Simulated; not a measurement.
# Sn3GeO8: the cell at several levels of theory

Cell and atoms of Sn3GeO8 (tetragonal host) are relaxed in turn with PBE, r2SCAN and PBEsol. This is a trial cell built on a prototype, not taken from a measured structure, and it needn't be the compound's ground state.

Program: an electronic-structure code. PAW datasets, plane waves, zero pressure. All values are calculated for a non-magnetic cell, which may be hypothetical.

## (1) The cell

This is the cell as the run starts from it, not yet at rest; its lengths are not the crystal's.

The symmetry is Pmm2 (No. 25, orthorhombic); conventional cell a = 3.163 Å, b = 6.325 Å, c = 4.597 Å, 7.66 Å³ an atom. Near Sn stand 4 O at 1.82 Å; near O stand 2 Sn at 1.82 Å; near O stand 1 Sn at 1.82 Å and 1 Ge at 1.82 Å.

As a file:

```
CELL_PARAMETERS angstrom
3.16259 0.00000 0.00000
0.00000 6.32519 0.00000
0.00000 0.00000 4.59708
ATOMIC_POSITIONS crystal
Sn 0.50000 0.25000 0.50000
Sn 0.00000 0.00000 0.00000
O 0.50000 0.00000 0.30279
O 0.00000 0.25000 0.19721
O 0.00000 0.25000 0.69721
O 0.50000 0.00000 0.80279
Sn 0.50000 0.75000 0.50000
Ge 0.00000 0.50000 0.00000
O 0.50000 0.50000 0.30279
O 0.00000 0.75000 0.19721
O 0.00000 0.75000 0.69721
O 0.50000 0.50000 0.80279
```

## (2) Relaxing with PBE

File input.yaml:

```yaml
crystal:
  lattice:
    - [3.162594, 0.0, 0.0]
    - [0.0, 6.325188, 0.0]
    - [0.0, 0.0, 4.59707936]
  atoms:
    - { symbol: Sn, position: [0.5, 0.25, 0.5] }
    - { symbol: Sn, position: [0.0, 0.0, 0.0] }
    - { symbol: O, position: [0.5, 0.0, 0.30279212] }
    - { symbol: O, position: [0.0, 0.25, 0.19720788] }
    - { symbol: O, position: [0.0, 0.25, 0.69720788] }
    - { symbol: O, position: [0.5, 0.0, 0.80279212] }
    - { symbol: Sn, position: [0.5, 0.75, 0.5] }
    - { symbol: Ge, position: [0.0, 0.5, 0.0] }
    - { symbol: O, position: [0.5, 0.5, 0.30279212] }
    - { symbol: O, position: [0.0, 0.75, 0.19720788] }
    - { symbol: O, position: [0.0, 0.75, 0.69720788] }
    - { symbol: O, position: [0.5, 0.5, 0.80279212] }
kpoints:
  mp_grid: { grid: [8, 4, 6] }
hamiltonian:
  xc: pbe
scf:
  occupations: { method: fermi_dirac, width: 0.02 }
relax:
  f_tol: 0.005
  cell: {}
```

Further steps of the session: r2SCAN: cell and atoms; Relaxation with PBEsol.

Q: Predict the outcome of this session. Wanted: for each run, a; b; c; volume; space group; SCF geometries.

The runs gave:

```
 level  a (Å)  b (Å)  c (Å)  volume (Å³/atom)  space group  SCF geometries
   PBE  3.874  6.424  5.884            12.205         Pmm2              38
r2SCAN  3.736  6.474  5.616            11.319         Pmm2              13
PBEsol  3.755  6.480  5.578            11.311         Pmm2              17
```

What this shows: The first relaxation changed the volume by +59.3 % from the start. The volume runs from PBEsol (least) to PBE (most), a spread of 7.9 %, or 2.6 % in length if all axes shared it alike. The meshes differ: PBE 8×4×6, r2SCAN 6×4×4, PBEsol 6×4×4.

Wall times with 12 atoms in the input: PBEsol relaxation, 51 s; r2SCAN relaxation, 83 s; PBE relaxation, 1.8 min. They ran on one NVIDIA H100 GPU, with 2 threads of AMD EPYC 7R13 (Zen 3). The times give a sense of scale, and aren't a controlled comparison. The machines were shared with other jobs. The program was a development build.
